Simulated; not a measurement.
# Si5CN8: the cell at several levels of theory, part 2 of 2

The system is Si5CN8 built on the beta-nitride host prototype, a generated structure that needn't be the ground state.

Plane waves. The steps go on from the part before.

### 3 Relaxation with r2SCAN

It starts from the cell of step 2.

Contents of input.yaml:

```yaml
crystal:
  lattice:
    - [7.4436992581, 0.0, -0.0131092426]
    - [0.0, 2.8709896524, 0.0]
    - [-3.7332025612, 0.0, 6.5044336959]
  atoms:
    - { symbol: Si, position: [0.5893860113, 0.5, 0.8227645861] }
    - { symbol: Si, position: [0.8187753938, 0.0, 0.226807548] }
    - { symbol: Si, position: [0.7614250533, 0.0, 0.5891698689] }
    - { symbol: Si, position: [0.2386392561, 0.5, 0.39693116] }
    - { symbol: Si, position: [0.1811912744, 0.5, 0.785561763] }
    - { symbol: C, position: [0.4194594076, 0.0, 0.1940484679] }
    - { symbol: "N", position: [0.3267381336, 0.5, 0.6599345206] }
    - { symbol: "N", position: [0.6441443184, 0.0, 0.3200180464] }
    - { symbol: "N", position: [0.6913254972, 0.5, 0.6620833009] }
    - { symbol: "N", position: [0.6690618359, 0.0, 0.9654397877] }
    - { symbol: "N", position: [0.0298078113, 0.0, 0.7087803928] }
    - { symbol: "N", position: [0.969525981, 0.5, 0.2973329979] }
    - { symbol: "N", position: [0.3147719097, 0.0, 0.3157625835] }
    - { symbol: "N", position: [0.3457481165, 0.5, 0.0553649765] }
kpoints:
  mp_grid: { grid: [4, 8, 4] }
hamiltonian:
  xc: r2scan
scf:
  occupations: { method: fermi_dirac, width: 0.02 }
relax:
  f_tol: 0.005
  cell: {}
```

Output:

```text
Engine: dft, x86_64-unknown-linux-gnu
Pseudopotentials: kind: paw
Pseudopotential: Si, paw, valence charge 4, recommended cutoff 500 eV (meta_gga), Si.paw
Pseudopotential: C, paw, valence charge 4, recommended cutoff 500 eV (meta_gga), C.paw
Pseudopotential: N, paw, valence charge 5, recommended cutoff 500 eV (meta_gga), N.paw
Functional definition: r2SCAN
  parameter k0 = 0.174
  parameter k1 = 0.065
  parameter a1 = 4.9479
  exchange = r2scan_x(k0 = k0, k1 = k1, a1 = a1)
  correlation = r2scan_c
Crystal: 14 atoms, lattice volume = 138.864 Å³
Basis set: ecut = 500 eV, 3567 PW (Γ), exchange–correlation on 240×96×240 points (64 copies of the dense FFT grid, shifted against one another)
Bands: 46, of which v1, the nominal top of the filled ones, is band 32 counted from 1 (31 counted from 0)
Symmetry: 2 space group operations
Space group: Pm (ITA 6), of the structure as read, at distance tolerance 5.2e-5 Å
k-points: 50 of 128 (time reversal used)
Non-local potential: Si, projectors of the file, l = 0: 2, l = 1: 2, l = 2: 2
Non-local potential: C, projectors of the file, l = 0: 2, l = 1: 2, l = 2: 1
Non-local potential: N, projectors of the file, l = 0: 2, l = 1: 2, l = 2: 1
PAW form: soft (Blöchl's): semilocal exchange-correlation on the pseudo side does not see the compensation charge
PAW frozen core: Si, regenerated for the run's functional (the file was generated under x = pbe(κ = 0.804, μ = 0.2195149727645171), c = pbe(β = 0.06672455060314922))
PAW frozen core: C, regenerated for the run's functional (the file was generated under x = pbe(κ = 0.804, μ = 0.2195149727645171), c = pbe(β = 0.06672455060314922))
PAW frozen core: N, regenerated for the run's functional (the file was generated under x = pbe(κ = 0.804, μ = 0.2195149727645171), c = pbe(β = 0.06672455060314922))
PAW one-centre angular grid: Si, 302 points (default); XC on 160 Gauss nodes
PAW one-centre angular grid: C, 302 points (default); XC on 239 of its mesh's 2573 points in the sphere
PAW one-centre angular grid: N, 302 points (default); XC on 160 Gauss nodes
Initial density: superposition of atomic densities (neutral atoms: chi_scale 0, normalization atom), corrected by the library's trained network
Initial wavefunctions: pseudopotential atomic-orbital guess
Functional: x = r2scan, c = r2scan; τ floored in thin density (d = 2e-4 eV/Å³)
SCF iter   1: F=—  HF=-6536.956713 eV  |F-HF|=—  |Δ(HF+E_count)|=         —  Δρ=1.06e-2  dr2=1.42e-1  dr2_τ=1.60e0  ethr=1.77e-3  ⟨swp⟩=7.1  Hψ=12230  notcnv=0  defer=54
preconditioner: auto → Resta (q_TF=auto, 2.398 Å⁻¹)  ε∞=3.7  [insulator: Δε(μ)=2.389 eV  Ē_g=15.368 eV  σ=0.020 eV  W_gap=1.00  n_scr=32 (ndim 8)  ℏωp=25.2 eV  f_vac=0.033  D(μ)=0.00/eV (n_scr^D=0)  ε∞_Penn≈3.7]
SCF iter   2: F=—  HF=-6537.330739 eV  |F-HF|=—  |Δ(HF+E_count)|=   3.74e-1  Δρ=6.29e-3  dr2=3.76e-2  dr2_τ=1.81e-3  ethr=2.22e-4  ⟨swp⟩=3.0  Hψ=4924  notcnv=0  defer=375
SCF iter   3: F=—  HF=-6537.325665 eV  |F-HF|=—  |Δ(HF+E_count)|=   5.07e-3  Δρ=1.23e-3  dr2=1.41e-3  dr2_τ=3.80e-4  ethr=5.87e-5  ⟨swp⟩=2.1  Hψ=3407  notcnv=0  defer=75
automatic band count: iteration 3 solves 40 bands in place of 46: the levels show a gap, and the empty bands left out lie too high to hold charge; the band table lists the bands solved (type scf.n_extra_bands for more)
SCF iter   4: F=—  HF=-6537.325600 eV  |F-HF|=—  |Δ(HF+E_count)|=   6.50e-5  Δρ=4.29e-4  dr2=2.12e-4  dr2_τ=5.55e-5  ethr=2.20e-6  ⟨swp⟩=2.0  Hψ=3384  notcnv=0  defer=75
SCF iter   5: F=—  HF=-6537.325699 eV  |F-HF|=—  |Δ(HF+E_count)|=   9.84e-5  Δρ=1.35e-4  dr2=1.94e-5  dr2_τ=2.01e-6  ethr=3.31e-7  ⟨swp⟩=2.0  Hψ=3399  notcnv=0  defer=75
SCF iter   6: F=—  HF=-6537.325628 eV  |F-HF|=—  |Δ(HF+E_count)|=   7.02e-5  Δρ=5.46e-5  dr2=4.07e-6  dr2_τ=6.61e-7  ethr=3.02e-8  ⟨swp⟩=2.0  Hψ=3410  notcnv=0  defer=75
SCF iter   7: F=—  HF=-6537.325628 eV  |F-HF|=—  |Δ(HF+E_count)|=   3.04e-7  Δρ=1.29e-5  dr2=2.38e-7  dr2_τ=2.08e-8  ethr=6.36e-9  ⟨swp⟩=2.0  Hψ=3187  notcnv=0  defer=75
SCF iter   8: F=-6537.325628 eV  HF=-6537.325628 eV  |F-HF|=4.18e-9  |Δ(HF+E_count)|=   9.75e-8  Δρ=3.39e-6  dr2=2.12e-8  dr2_τ=1.80e-9  ethr=1.56e-10  ⟨swp⟩=4.7  Hψ=7135  notcnv=0
SCF 1 converged in 8 iterations: F = -6537.325628 eV  dr2 = 2.12e-8
relax step   1: F+E_penalty+E_count = -6537.32562813 eV  Δ(F+E_penalty+E_count) = +0.000e0 eV  max|allowed force component| = 1.989e-1 eV/Å  Δτ_max = 0.0000 Å  P = -5.605 GPa  Ω = 138.864 Å³  (8 SCF iters, dr2 threshold 1.00e-7 eV, accepted)
Crystal: 14 atoms, lattice volume = 137.340 Å³
Basis set: ecut = 500 eV, 3495 PW (Γ), exchange–correlation on 240×96×240 points (64 copies of the dense FFT grid, shifted against one another)
Initial density: handed on by an earlier stage of this run
Initial wavefunctions: those handed on with the density
iter 1 solved again at ethr=2.06e-5 eV; its pass at ethr=3.10e-3 eV (dr2=1.32e-2 eV) is discarded
SCF iter   1: F=—  HF=-6537.366892 eV  |F-HF|=—  |Δ(HF+E_count)|=         —  Δρ=2.83e-3  dr2=1.19e-2  dr2_τ=7.05e-3  ethr=2.06e-5  ⟨swp⟩=2.1  Hψ=9199  notcnv=0
automatic band count: iteration 1 solves 37 bands in place of 46: the levels show a gap, and the empty bands left out lie too high to hold charge; the band table lists the bands solved (type scf.n_extra_bands for more)
preconditioner: auto → Resta (q_TF=auto, 2.402 Å⁻¹)  ε∞=4.4  [insulator: Δε(μ)=2.336 eV  Ē_g=13.673 eV  σ=0.020 eV  W_gap=1.00  n_scr=24 (ndim 8)  ℏωp=25.3 eV  f_vac=0.033  D(μ)=0.00/eV (n_scr^D=0)  ε∞_Penn≈4.4]
SCF iter   2: F=—  HF=-6537.367785 eV  |F-HF|=—  |Δ(HF+E_count)|=   8.93e-4  Δρ=1.05e-3  dr2=1.78e-3  dr2_τ=1.73e-4  ethr=1.86e-5  ⟨swp⟩=2.7  Hψ=3523  notcnv=0
SCF iter   3: F=—  HF=-6537.367512 eV  |F-HF|=—  |Δ(HF+E_count)|=   2.73e-4  Δρ=3.68e-4  dr2=2.00e-4  dr2_τ=5.93e-6  ethr=2.78e-6  ⟨swp⟩=2.1  Hψ=2950  notcnv=0
SCF iter   4: F=—  HF=-6537.367474 eV  |F-HF|=—  |Δ(HF+E_count)|=   3.81e-5  Δρ=6.58e-5  dr2=9.07e-6  dr2_τ=5.15e-7  ethr=3.12e-7  ⟨swp⟩=2.3  Hψ=3201  notcnv=0
SCF iter   5: F=—  HF=-6537.367475 eV  |F-HF|=—  |Δ(HF+E_count)|=   1.24e-6  Δρ=3.84e-5  dr2=2.01e-6  dr2_τ=3.06e-7  ethr=2.19e-9  ⟨swp⟩=5.0  Hψ=8214  notcnv=0
SCF iter   6: F=-6537.367475 eV  HF=-6537.367475 eV  |F-HF|=4.33e-8  |Δ(HF+E_count)|=   8.02e-8  Δρ=1.04e-5  dr2=1.90e-7  dr2_τ=1.24e-8  ethr=2.19e-9  ⟨swp⟩=5.0  Hψ=7510  notcnv=0
SCF 2 converged in 6 iterations: F = -6537.367475 eV  dr2 = 1.90e-7
relax step   2: F+E_penalty+E_count = -6537.36747542 eV  Δ(F+E_penalty+E_count) = -4.185e-2 eV  max|allowed force component| = 1.362e-1 eV/Å  Δτ_max = 0.0037 Å  P = -2.739 GPa  Ω = 137.340 Å³  energy of the carried Pulay correction = +4.340e-4 eV  (6 SCF iters, dr2 threshold 1.40e-6 eV, accepted)
Crystal: 14 atoms, lattice volume = 135.919 Å³
Basis set: ecut = 500 eV, 3449 PW (Γ), exchange–correlation on 240×96×240 points (64 copies of the dense FFT grid, shifted against one another)
iter 1 solved again at ethr=1.92e-5 eV; its pass at ethr=3.10e-3 eV (dr2=1.23e-2 eV) is discarded
SCF iter   1: F=—  HF=-6537.380455 eV  |F-HF|=—  |Δ(HF+E_count)|=         —  Δρ=2.73e-3  dr2=1.11e-2  dr2_τ=6.56e-3  ethr=1.92e-5  ⟨swp⟩=1.9  Hψ=8866  notcnv=0
automatic band count: iteration 1 solves 37 bands in place of 46: the levels show a gap, and the empty bands left out lie too high to hold charge; the band table lists the bands solved (type scf.n_extra_bands for more)
preconditioner: auto → Resta (q_TF=auto, 2.406 Å⁻¹)  ε∞=4.4  [insulator: Δε(μ)=2.400 eV  Ē_g=13.759 eV  σ=0.020 eV  W_gap=1.00  n_scr=20 (ndim 8)  ℏωp=25.5 eV  f_vac=0.032  D(μ)=0.00/eV (n_scr^D=0)  ε∞_Penn≈4.4]
SCF iter   2: F=—  HF=-6537.381034 eV  |F-HF|=—  |Δ(HF+E_count)|=   5.79e-4  Δρ=1.03e-3  dr2=1.70e-3  dr2_τ=1.53e-4  ethr=1.73e-5  ⟨swp⟩=2.8  Hψ=3568  notcnv=0
SCF iter   3: F=—  HF=-6537.380695 eV  |F-HF|=—  |Δ(HF+E_count)|=   3.39e-4  Δρ=3.51e-4  dr2=1.78e-4  dr2_τ=5.54e-6  ethr=2.65e-6  ⟨swp⟩=2.1  Hψ=2999  notcnv=0
SCF iter   4: F=—  HF=-6537.380721 eV  |F-HF|=—  |Δ(HF+E_count)|=   2.54e-5  Δρ=7.35e-5  dr2=1.03e-5  dr2_τ=8.64e-7  ethr=2.78e-7  ⟨swp⟩=2.5  Hψ=3485  notcnv=0
SCF iter   5: F=—  HF=-6537.380721 eV  |F-HF|=—  |Δ(HF+E_count)|=   5.12e-7  Δρ=3.85e-5  dr2=2.15e-6  dr2_τ=3.19e-7  ethr=2.19e-9  ⟨swp⟩=5.0  Hψ=8193  notcnv=0
SCF iter   6: F=-6537.380721 eV  HF=-6537.380721 eV  |F-HF|=4.12e-8  |Δ(HF+E_count)|=   5.23e-9  Δρ=1.01e-5  dr2=1.86e-7  dr2_τ=1.02e-8  ethr=2.19e-9  ⟨swp⟩=4.9  Hψ=7434  notcnv=0
SCF 3 converged in 6 iterations: F = -6537.380721 eV  dr2 = 1.86e-7
relax step   3: F+E_penalty+E_count = -6537.38072115 eV  Δ(F+E_penalty+E_count) = -1.325e-2 eV  max|allowed force component| = 6.538e-2 eV/Å  Δτ_max = 0.0039 Å  P = +0.093 GPa  Ω = 135.919 Å³  energy of the carried Pulay correction = +8.428e-4 eV  (6 SCF iters, dr2 threshold 1.40e-6 eV, accepted)
[... 9 lines left out ...]
relax step   4: F+E_penalty+E_count = -6537.38082624 eV  Δ(F+E_penalty+E_count) = -1.051e-4 eV  max|allowed force component| = 3.197e-2 eV/Å  Δτ_max = 0.0010 Å  P = +0.017 GPa  Ω = 135.955 Å³  energy of the carried Pulay correction = +8.325e-4 eV  (4 SCF iters, dr2 threshold 2.67e-7 eV, accepted)
[... 10 lines left out ...]
relax step   5: F+E_penalty+E_count = -6537.38090029 eV  Δ(F+E_penalty+E_count) = -7.406e-5 eV  max|allowed force component| = 1.774e-2 eV/Å  Δτ_max = 0.0041 Å  P = -0.000 GPa  Ω = 135.966 Å³  energy of the carried Pulay correction = +8.292e-4 eV  (6 SCF iters, dr2 threshold 6.39e-8 eV, accepted)
[... 10 lines left out ...]
relax step   6: F+E_penalty+E_count = -6537.38091399 eV  Δ(F+E_penalty+E_count) = -1.370e-5 eV  max|allowed force component| = 2.296e-3 eV/Å  Δτ_max = 0.0006 Å  P = -0.000 GPa  Ω = 135.965 Å³  energy of the carried Pulay correction = +8.295e-4 eV  (5 SCF iters, dr2 threshold 1.97e-8 eV, accepted)
Basis set: ecut = 500 eV, 3449 PW (Γ), exchange–correlation on 216×96×240 points (64 copies of the dense FFT grid, shifted against one another)
Initial wavefunctions: pseudopotential atomic-orbital guess (no wavefunctions were taken with the density)
iter 1 solved again at ethr=2.70e-7 eV; its pass at ethr=3.10e-3 eV (dr2=1.73e-4 eV) is discarded
SCF iter   1: F=—  HF=-6537.380044 eV  |F-HF|=—  |Δ(HF+E_count)|=         —  Δρ=4.08e-5  dr2=2.10e-7  dr2_τ=7.12e-7  ethr=2.70e-7  ⟨swp⟩=4.9  Hψ=19327  notcnv=0
preconditioner: auto → Resta (q_TF=auto, 2.406 Å⁻¹)  ε∞=3.7  [insulator: Δε(μ)=2.351 eV  Ē_g=15.533 eV  σ=0.020 eV  W_gap=1.00  n_scr=20 (ndim 8)  ℏωp=25.5 eV  f_vac=0.033  D(μ)=0.00/eV (n_scr^D=0)  ε∞_Penn≈3.7]
SCF iter   2: F=—  HF=-6537.380046 eV  |F-HF|=—  |Δ(HF+E_count)|=   2.27e-6  Δρ=2.12e-5  dr2=5.75e-8  dr2_τ=6.93e-8  ethr=3.29e-10  ⟨swp⟩=3.1  Hψ=4533  notcnv=0
SCF iter   3: F=—  HF=-6537.380046 eV  |F-HF|=—  |Δ(HF+E_count)|=   1.96e-7  Δρ=2.85e-6  dr2=7.17e-9  dr2_τ=2.23e-9  ethr=8.98e-11  ⟨swp⟩=2.0  Hψ=3900  notcnv=0
SCF iter   4: F=—  HF=-6537.380046 eV  |F-HF|=—  |Δ(HF+E_count)|=  2.96e-10  Δρ=6.35e-7  dr2=2.98e-10  dr2_τ=4.60e-11  ethr=1.12e-11  ⟨swp⟩=2.0  Hψ=3890  notcnv=0
SCF iter   5: F=-6537.380046 eV  HF=-6537.380046 eV  |F-HF|=2.73e-12  |Δ(HF+E_count)|=  9.37e-11  Δρ=1.29e-7  dr2=1.53e-11  dr2_τ=2.26e-12  ethr=1.00e-12  ⟨swp⟩=7.2  Hψ=9324  notcnv=0
SCF 7 converged in 5 iterations: F = -6537.380046 eV  dr2 = 1.53e-11
relax step   7: F+E_penalty+E_count = -6537.38004644 eV  Δ(F+E_penalty+E_count) = +8.676e-4 eV  max|allowed force component| = 2.234e-3 eV/Å  Δτ_max = 0.0000 Å  P = +0.005 GPa  Ω = 135.965 Å³  stress off target by 9.95e-3 GPa  SCF on the basis re-selected at this cell (its energy is not comparable with the rows above)  (5 SCF iters)
basis re-selected at this cell: Δ(F+E_penalty+E_count) = +8.676e-4 eV, ΔP = +0.005 GPa vs the last step (what re-selecting the basis moved, of the pressure what is left beyond the Pulay correction that the steps carried, after the strain that the cell walked since its last selection, with what the two solves' SCF thresholds leave and, on support functions, any second-order correction that the steps lacked; it is no measure of the basis error at this ecutwfc). The dense FFT grid was sized anew with the basis: this SCF ran on 54×24×60 points, the steps before it on 60×24×60, so part of this shift can come from that change (see relax.cell in the input reference). This SCF's stress stands 9.95e-3 GPa from its target on what of the cell is left free (relax.cell.stress_tol is 5.00e-2 GPa) and its largest allowed force component is 2.23e-3 eV/Å (relax.f_tol is 5.00e-3 eV/Å): within both
SCF converged after 5 iterations
Free energy (F): -6537.380046 eV
Harris-Foulkes:  -6537.380046 eV  (|F-HF|=2.73e-12)
Internal energy: -6537.380046 eV  (E = F + TS)
E sigma→0 (E₀):  -6537.380046 eV
Fermi energy:    9.745133 eV
--- Per-component energies (eV) ---
  E_band       = 25.624969
  E_kinetic    = 1398.118217
  E_local      = -2208.502534  (includes V_loc(G=0)·N_el)
  E_nonlocal   = 502.842442
  E_hartree    = 736.128301
  E_xc         = -795.629074
  E_vxc        = -1012.449475  (∫ρ·V_xc dr)
  E_paw        = -3733.679462  (= ΣΔE_a)
  E_vpaw       = -181.810669  (= ΣTr[D̂ρ^β])
  E_aug_tail   = 0.000183  (compensation charges beyond the density's cutoff)
  E_vtau       = 55.170186  (kinetic-family band-sum trace: ∫τ·v_τ [+ j·A + Jᵃ·Aᵃ] dr)
  E_ewald      = -2436.014665
  E_core_change = -0.643455  (= ΣΔE_core)
  E_smearing   = -0.000000  (= −TS)
  E_closure    = 0.000000  (closes the sum)
  Σ components = -6537.380046   (vs F -6537.380046, Δ=0.00e0)
--- Forces (eV/Å), atoms counted from 1 ---
  atom   1  Si    -0.00000406     0.00000000     0.00066882
  atom   2  Si    -0.00000675     0.00000000     0.00010324
  atom   3  Si    -0.00107049    -0.00000000    -0.00003498
  atom   4  Si     0.00034175    -0.00000000    -0.00055679
  atom   5  Si     0.00032269    -0.00000000     0.00156444
  atom   6  C      0.00205997    -0.00000000    -0.00067540
  atom   7  N     -0.00064110    -0.00000000     0.00063386
  atom   8  N     -0.00140260     0.00000000    -0.00178665
  atom   9  N     -0.00072955     0.00000000     0.00052864
  atom  10  N     -0.00025119    -0.00000000    -0.00126821
  atom  11  N      0.00205864     0.00000000     0.00133536
  atom  12  N      0.00067469    -0.00000000     0.00024659
  atom  13  N     -0.00154714    -0.00000000     0.00146236
  atom  14  N      0.00021122     0.00000000    -0.00223486
  max |Σ_I F_I| component: 1.61e-5 eV/Å
--- Stress (GPa, compression-positive) ---
        0.009882       0.000000       0.000814
        0.000000       0.004995      -0.000000
        0.000809      -0.000000       0.000639
  P = ⅓ Tr σ = 0.0052 GPa (0.052 kbar)
--- Band table (eV; the first three rows and the last of 50) ---
  k-point 0: bands = ["-12.0374", "-10.3360", "-9.5288", "-9.2105", "-8.9075", "-8.6309", "-7.6199", "-6.9888", "-1.9789", "-0.7554", "-0.0418", "0.3332", "0.5019", "1.8328", "2.0059", "2.6146", "3.1027", "3.7373", "3.8384", "4.0878", "4.3828", "4.7434", "4.8351", "5.0679", "5.5891", "6.7837", "6.8509", "7.0245", "7.2282", "7.9746", "8.1971", "8.2213", "10.9165", "13.6023", "13.7698", "14.0247", "14.1929", "14.5348", "15.0728", "15.5549", "16.3306", "16.8056", "17.4199", "17.7868", "18.6324", "18.9875"]
  k-point 1: bands = ["-11.9826", "-10.4396", "-9.7380", "-9.3602", "-8.7315", "-8.2754", "-7.5154", "-7.0908", "-2.3366", "-0.9571", "-0.6671", "0.6135", "1.3686", "1.9606", "2.1045", "2.6351", "3.3569", "3.6186", "3.8261", "4.2897", "4.2978", "4.8173", "4.8967", "5.0631", "5.5971", "6.2380", "6.6578", "6.7768", "7.2322", "7.9982", "8.0315", "8.2077", "11.0410", "13.6670", "13.9225", "14.1411", "14.5113", "14.6929", "15.1144", "15.4244", "16.3309", "16.5789", "17.1301", "17.7174", "18.5833", "18.7747"]
  k-point 2: bands = ["-11.9198", "-10.5514", "-9.9155", "-9.3987", "-8.5301", "-8.1066", "-7.3938", "-7.1774", "-2.6713", "-1.1888", "-0.8721", "0.8275", "1.7601", "2.0222", "2.5401", "2.6565", "3.2260", "3.7774", "3.8180", "4.2145", "4.7504", "4.9527", "4.9967", "5.0659", "5.3847", "5.5954", "6.2766", "6.6005", "7.4796", "7.5905", "8.1140", "8.1699", "11.1536", "13.7739", "13.9836", "14.3918", "14.7505", "14.8639", "15.2993", "15.5464", "15.5687", "16.6471", "17.0484", "17.6399", "18.3361", "18.5442"]
  k-point 49: bands = ["-10.3145", "-8.3983", "-8.2377", "-7.8660", "-7.8079", "-7.4837", "-7.4507", "-6.9334", "-3.2528", "-1.2297", "-0.8053", "-0.5852", "-0.5594", "-0.1703", "0.3898", "1.0561", "1.3160", "2.3582", "2.4374", "2.7894", "2.8082", "3.4909", "3.8283", "4.0279", "5.1739", "5.7144", "6.3590", "6.3724", "6.5908", "6.9561", "7.2633", "7.7408", "13.1782", "13.6623", "14.2597", "14.6660", "14.8641", "15.4954", "15.5180", "15.7528", "16.0089", "16.0539", "16.8020", "16.9563", "17.8567", "18.6458"]
--- Relaxed structure (6 steps of the walk, 6 accepted, 1 SCFs on fresh bases) ---
  F+E_penalty+E_count = -6537.38004644 eV   max|allowed force component| = 2.234e-3 eV/Å   (the final SCF, on the basis selected at the relaxed cell)
  cell:  # Å, volume = 135.9654 Å³
    - [7.394684966822882, -5.605315858199725e-18, -0.012372289828276662]
    - [-2.153562195135183e-18, 2.8508289281506842, 4.755004924927558e-18]
    - [-3.7080622141141286, 1.3573123862663844e-17, 6.4558759538727895]
  atoms:
    - { symbol: Si, position: [0.5893144387029117, 0.5, 0.8223572278045559] }
    - { symbol: Si, position: [0.818339704925077, 1.7284403347439986e-19, 0.2263461813067434] }
    - { symbol: Si, position: [0.762167405118735, -2.0015761578786376e-19, 0.5898102495758397] }
    - { symbol: Si, position: [0.23770753160451094, 0.5, 0.3965581193516293] }
    - { symbol: Si, position: [0.1813863420418329, 0.5, 0.7851580320705034] }
    - { symbol: C, position: [0.41948591193290563, -5.969676953250571e-20, 0.1941525003363539] }
    - { symbol: N, position: [0.326796120183863, 0.5, 0.6597461035727916] }
    - { symbol: N, position: [0.6451482109831437, -2.6015480918322313e-19, 0.32086779126917625] }
    - { symbol: N, position: [0.6922752046700974, 0.5, 0.6628042350449749] }
    - { symbol: N, position: [0.667788534150644, -1.6075102959804497e-19, 0.9651199642910032] }
    - { symbol: N, position: [0.030287636170082066, 2.9543599235830146e-19, 0.708538152912334] }
    - { symbol: N, position: [0.9689787101518967, 0.5, 0.29689356024621383] }
    - { symbol: N, position: [0.31448529445298445, -5.703675447465634e-19, 0.3165156845506005] }
    - { symbol: N, position: [0.34583895501131623, 0.5, 0.05513219786728164] }
```

It took 8.2 s on 1 × NVIDIA H100 80GB HBM3 with 2 threads of AMD EPYC 7R13 (Zen 3), shared host; peak host memory 1.1 GiB.

The steps:

```csv
step,energy change (meV/atom),largest force (eV/Å),pressure (GPa),volume (Å³/atom)
1,0.0,0.1989,-5.60,9.919
2,-3.0,0.1362,-2.74,9.810
3,-3.9,0.0654,0.09,9.709
4,-3.9,0.0320,0.02,9.711
5,-3.9,0.0177,0.00,9.712
6,-3.9,0.0023,0.00,9.712
7,-3.9,0.0022,0.01,9.712
```

Step 7 solves the same cell on a plane-wave basis chosen anew, so the energy can jump there without a move.

The table lists every geometry solved, with passes on a fresh basis, whose energies don't compare exactly with the rows above.

```
                        before    after   change
                a (Å)    7.444    7.395  -0.66 %
                b (Å)    2.871    2.851  -0.70 %
                c (Å)    7.477    7.424  -0.71 %
                β (°)  119.652  119.680  +0.02 %
     volume (Å³/atom)    9.919    9.712  -2.09 %
shortest distance (Å)    1.453    1.450  -0.24 %
          space group       Pm       Pm     same
```

### 4 The cells side by side

The summary covers parts 1 to 2.

| level | a (Å) | b (Å) | c (Å) | β (°) | volume (Å³/atom) | space group | SCF geometries |
| --- | --- | --- | --- | --- | --- | --- | --- |
| PBE | 7.444 | 2.871 | 7.477 | 119.652 | 9.919 | Pm | 11 |
| r2SCAN | 7.395 | 2.851 | 7.424 | 119.680 | 9.712 | Pm | 7 |

What this shows: The first relaxation changed the volume by +0.1 % from the start. r2SCAN gives the smallest cell and PBE the largest; they differ by 2.1 % in volume, a mean of 0.7 % in length.
